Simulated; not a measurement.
# Zr2NbC2: from a guess to a relaxed structure, part 2 of 3

The task: take a trial cell of Zr2NbC2 to zero force and stress.

DFT PBE, scalar-relativistic, plane waves, PAW. Earlier steps stand in the parts before.

**4. Spin check on a coarse mesh**

input.yaml reads:

```yaml
crystal:
  lattice:
    - [3.4630294196, 0.0, 0.0]
    - [-1.7315147098, 2.9990714514, 0.0]
    - [0.0, 0.0, 15.4518739135]
  atoms:
    - { symbol: Zr, position: [0.3333333333, 0.6666666667, 0.9213500928], spin: 1.0 }
    - { symbol: Zr, position: [0.6666666667, 0.3333333333, 0.4213500928], spin: 1.0 }
    - { symbol: Zr, position: [0.6666666667, 0.3333333333, 0.0786499072], spin: 1.0 }
    - { symbol: Zr, position: [0.3333333333, 0.6666666667, 0.5786499072], spin: 1.0 }
    - { symbol: Nb, position: [0.3333333333, 0.6666666667, 0.25], spin: 1.0 }
    - { symbol: Nb, position: [0.6666666667, 0.3333333333, 0.75], spin: 1.0 }
    - { symbol: C, position: [0.0, 0.0, 0.25] }
    - { symbol: C, position: [0.0, 0.0, 0.75] }
    - { symbol: C, position: [0.0, 0.0, 0.0] }
    - { symbol: C, position: [0.0, 0.0, 0.5] }
basis:
  ecutwfc: 420
kpoints:
  mp_grid: { grid: [6, 6, 1] }
hamiltonian:
  xc: pbe
scf:
  occupations: { method: gaussian, width: 0.1 }
  lower_state_search: "off"
output:
  forces: true
  stress: true
  eigenvalues: true
  populations: true
magnetization:
  spin_polarized: true
```

The run is started by

```console
$ dft run input.yaml --threads 1 --pin off --max-ram 2560MiB --backend cpu --events-out ev --progress --plain --runs-dir out
```

The log of the run, cut to the lines that bear on the results:

```text
[...]
SCF converged after 17 iterations
Magnetization: 0.0000 μB (45.0000 up, 45.0000 down)
Absolute magnetization: 0.0000 μB (∫|ρ↑−ρ↓|, with the PAW one-centre terms)
Spin contamination: 0.0000 ħ² per cell (⟨S²⟩ above its minimum at these occupations)
[...]
Free energy (F): -26845.334054 eV
[...]
E sigma→0 (E₀):  -26845.316187 eV
Entropy (-TS):   -0.035735 eV (-3.573 meV/atom)
Fermi energy:    13.752106 eV
[...]
--- Löwdin populations: 10 sites ---
  site symbol       q [e]    m [muB]
     0     Zr     11.3310     0.0000
     1     Zr     11.3310     0.0000
     2     Zr     11.3310     0.0000
     3     Zr     11.3310     0.0000
     4     Nb     12.7702     0.0000
     5     Nb     12.7702     0.0000
     6      C      4.6566    -0.0000
     7      C      4.6566    -0.0000
     8      C      4.7274    -0.0000
     9      C      4.7274    -0.0000
  spilling = 0.004082 (of n_electrons = 90.000000)
```

Run time: 31 s. Hardware: 1 thread of Intel Xeon at 2.50GHz (Skylake/Cascade Lake), shared host; peak memory 0.53 GiB.

By site:

| atom | Löwdin electrons |
| --- | --- |
| Zr1 | 11.33 |
| Zr2 | 11.33 |
| Zr3 | 11.33 |
| Zr4 | 11.33 |
| Nb5 | 12.77 |
| Nb6 | 12.77 |
| C7 | 4.66 |
| C8 | 4.66 |
| C9 | 4.73 |
| C10 | 4.73 |

The Löwdin counts miss 0.37 of the 90 electrons, which the atomic orbitals do not span, so they are no charges.

The same cell is solved with trial moments on Nb and Zr. The largest site moment that stays is 0.00 μB and the cell's total 0.00 μB. The workflow keeps spin only above 0.25 μB on a site, so the next run goes without spin.

[end of part 2 of 3]
